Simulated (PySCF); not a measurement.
**AgH (SMILES [AgH]): wB97M-V/def2-TZVPP (core potential)**

Aim: the energy change on altering one bond length of AgH at wB97M-V/def2-TZVPP (core potential), from 2 runs. 

The results are computed with PySCF 2.14.0.

2 further runs of the same task are left out: 2 set aside as unsound or not needed.

### Step 1. Starting point

AgH has 2 atoms, charge 0, and is taken as a singlet. As SMILES, `[AgH]`. The bond length is the measured one.

Bond lengths: Ag1–H2 1.618 Å.

### Step 2. A single-point energy at wB97M-V/def2-TZVPP (core potential)

The input, geometry.xyz:

```xyz
2

Ag     0.000000     0.000000     0.000000
H      0.000000     0.000000     1.618100
```

The input, calc.py:

```python
# AgH
from pyscf import gto, dft

mol = gto.M(
    atom='geometry.xyz',
    charge=0,
    verbose=3,
    basis='def2-tzvpp',
    ecp={'Ag': 'def2-svp'},
    max_memory=1860,
    spin=0,
)

mf = dft.RKS(mol)
mf.xc = 'wb97m-v'
mf.nlcgrids.level = 1
mf.conv_tol = 1e-10
mf.grids.level = 5
mf.kernel()
if not mf.converged:
    mf = mf.newton().run(mf.mo_coeff, mf.mo_occ)

energy = mf.e_tot
print('E(%s) = %.9f' % ('WB97M-V', energy))
```

Launch:

```bash
$ OMP_NUM_THREADS=1 python calc.py
```

The program printed:

```text
converged SCF energy = -147.484610274916
E(WB97M-V) = -147.484610275
```

It took 17 s on 1 thread of Arm Neoverse V1, shared host; peak memory 0.38 GiB.

### Step 3. The distorted shape, same level

The input, start.xyz:

```xyz
2

Ag     0.000000     0.000000    -0.242700
H      0.000000     0.000000     1.618100
```

The input, input.py:

```python
from pyscf import gto, dft

mol = gto.Mole()
mol.atom = 'start.xyz'
mol.basis = 'def2-tzvpp'
mol.verbose = 3
mol.ecp = {'Ag': 'def2-svp'}
mol.max_memory = 1860
mol.build()

ks = dft.RKS(mol)
ks.xc = 'wb97m-v'
ks.grids.level = 5
ks.conv_tol = 1e-10
ks.nlcgrids.level = 1
ks.kernel()
if not ks.converged:
    ks = ks.newton().run(ks.mo_coeff, ks.mo_occ)

etot = ks.e_tot
print('E = %.10f Eh' % etot)
```

Launch:

```bash
$ OMP_NUM_THREADS=1 python input.py
```

The program printed:

```text
converged SCF energy = -147.47609157401
E = -147.4760915740 Eh
```

Wall time 17 s (1 thread of Arm Neoverse V1, shared host); peak memory 0.38 GiB.

### Step 4. What came out

Level: wB97M-V/def2-TZVPP (core potential).

| quantity | value |
| --- | --- |
| first shape: total energy | -147.48461 Eh |
| first shape: dipole moment | 3.22 D |
| first shape: HOMO energy | -8.93 eV |
| first shape: LUMO energy | -0.57 eV |
| first shape: HOMO–LUMO gap | 8.37 eV |
| distorted shape: total energy | -147.47609 Eh |
| distorted shape: dipole moment | 3.58 D |
| distorted shape: HOMO energy | -8.84 eV |
| distorted shape: LUMO energy | -0.78 eV |
| distorted shape: HOMO–LUMO gap | 8.06 eV |
| energy change with the Ag1–H2 bond stretched from 1.618 to 1.861 Å | 0.232 eV |

In words: With the Ag1–H2 bond stretched from 1.618 to 1.861 Å the energy rises by 0.23 eV (22.4 kJ/mol). The first shape isn't relaxed at this level, so the change isn't measured from a minimum.
